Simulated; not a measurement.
# Ga2As2O: the cost of one run

Program: an electronic-structure code. Level of theory: DFT PBE, scalar-relativistic, plane waves, PAW. These are calculated values, not measurements.

6 further runs of the same task are left out: 1 that didn't finish, 5 set aside as unsound or not needed. Runs told in other sessions of the task aren't counted.

**1. The structure to begin with**

It takes space group P1 (No. 1, triclinic). Conventional cell: a = 4.063 Å, b = 4.063 Å, c = 19.672 Å, α = 90.00°, β = 90.00°, γ = 120.00°. Around As (site symmetry 1) lie 3 Ga at 2.49 Å. Ga (site symmetry 1) is surrounded by 4 As at 2.49 to 2.73 Å. Around As (site symmetry 1) lie 4 Ga at 2.42 to 2.73 Å. Ga (site symmetry 1) has 1 O at 1.82 Å and 3 As at 2.42 Å in its first shell of neighbours. Around O (site symmetry 1) lie 1 Ga at 1.82 Å.

As a file:

```cif
data_structure
_symmetry_space_group_name_H-M 'P 1'
_symmetry_Int_Tables_number 1
_cell_length_a 4.0630
_cell_length_b 4.0630
_cell_length_c 19.6715
_cell_angle_alpha 90.000
_cell_angle_beta 90.000
_cell_angle_gamma 120.000
_cell_volume 281.23
loop_
_atom_site_label
_atom_site_type_symbol
_atom_site_fract_x
_atom_site_fract_y
_atom_site_fract_z
_atom_site_occupancy
As1 As 0.00000 0.00000 0.20334 1
Ga1 Ga 0.33333 0.66667 0.24550 1
As2 As 0.33333 0.66667 0.38419 1
Ga2 Ga 0.66667 0.33333 0.41540 1
O1 O 0.66667 0.55556 0.49588 1
```

This is the geometry of the first run shown, built on a cell relaxed beforehand with the same method.

**2. The scan**

Atoms count from 1 in the order of the input.

O is moved over the surface cell; relaxed at each place: the height of the adsorbate's atoms; substrate rigid; the origin of the map has the adsorbate above Ga4.

The axes are (1) position of O5 along the first surface vector, from above Ga4: 9 values from 0.000 to 0.889, periodic; (2) position of O5 along the second surface vector, from above Ga4: 9 values from 0.000 to 0.889, periodic.

Relaxed at each point: the height of the adsorbate's atoms; substrate rigid. Points are written as (first, second).

The two vectors of the plane (Å): (4.063, 0.000, 0.000); (-2.031, 3.519, 0.000).

**3. Grid point (0/9, 2/9) of the map's two axes**

Contents of input.yaml:

```yaml
crystal:
  lattice:
    - [4.062960926, 0.0, 0.0]
    - [-2.031480463, 3.5186273765, 0.0]
    - [0.0, 0.0, 19.6715433583]
  atoms:
    - { symbol: As, position: [0.0, 0.0, 0.203339409] }
    - { symbol: Ga, position: [0.3333333333, 0.6666666667, 0.2454992137] }
    - { symbol: As, position: [0.3333333333, 0.6666666667, 0.3841855388] }
    - { symbol: Ga, position: [0.6666666667, 0.3333333333, 0.4153991992] }
    - { symbol: O, position: [0.6666666667, 0.5555555556, 0.4958827784], spin: 2.0 }
basis:
  ecutwfc: 420
kpoints:
  mp_grid: { grid: [9, 9, 1] }
hamiltonian:
  xc: pbe
  pseudopotentials: { kind: paw, paw: { folder: soft_1 } }
scf:
  occupations: { method: gaussian, width: 0.05 }
output:
  forces: true
  eigenvalues: true
  populations: true
  write_density: true
  write_potential: true
  elf: true
  volumetric_format: npy
magnetization:
  spin_polarized: true
relax:
  adjacent_minimum: "off"
  f_tol: 0.025
  max_steps: 16
  constraints: [{ sites: [0, 1, 2, 3] }, { sites: [4], fix: xy }]
efield:
  axis: 3
  dipole_correction: true
  ramp_width: 0.04
```

Run with:

```console
dft run input.yaml --threads 2 --pin off --max-ram 6144MiB --backend cpu --events-out ev --progress --plain --runs-dir out
```

**Question.** How long does this run take on 2 threads of Arm Neoverse V1, shared host, and how much memory does it need?

About 7.4 min, with a peak of 0.93 GiB.
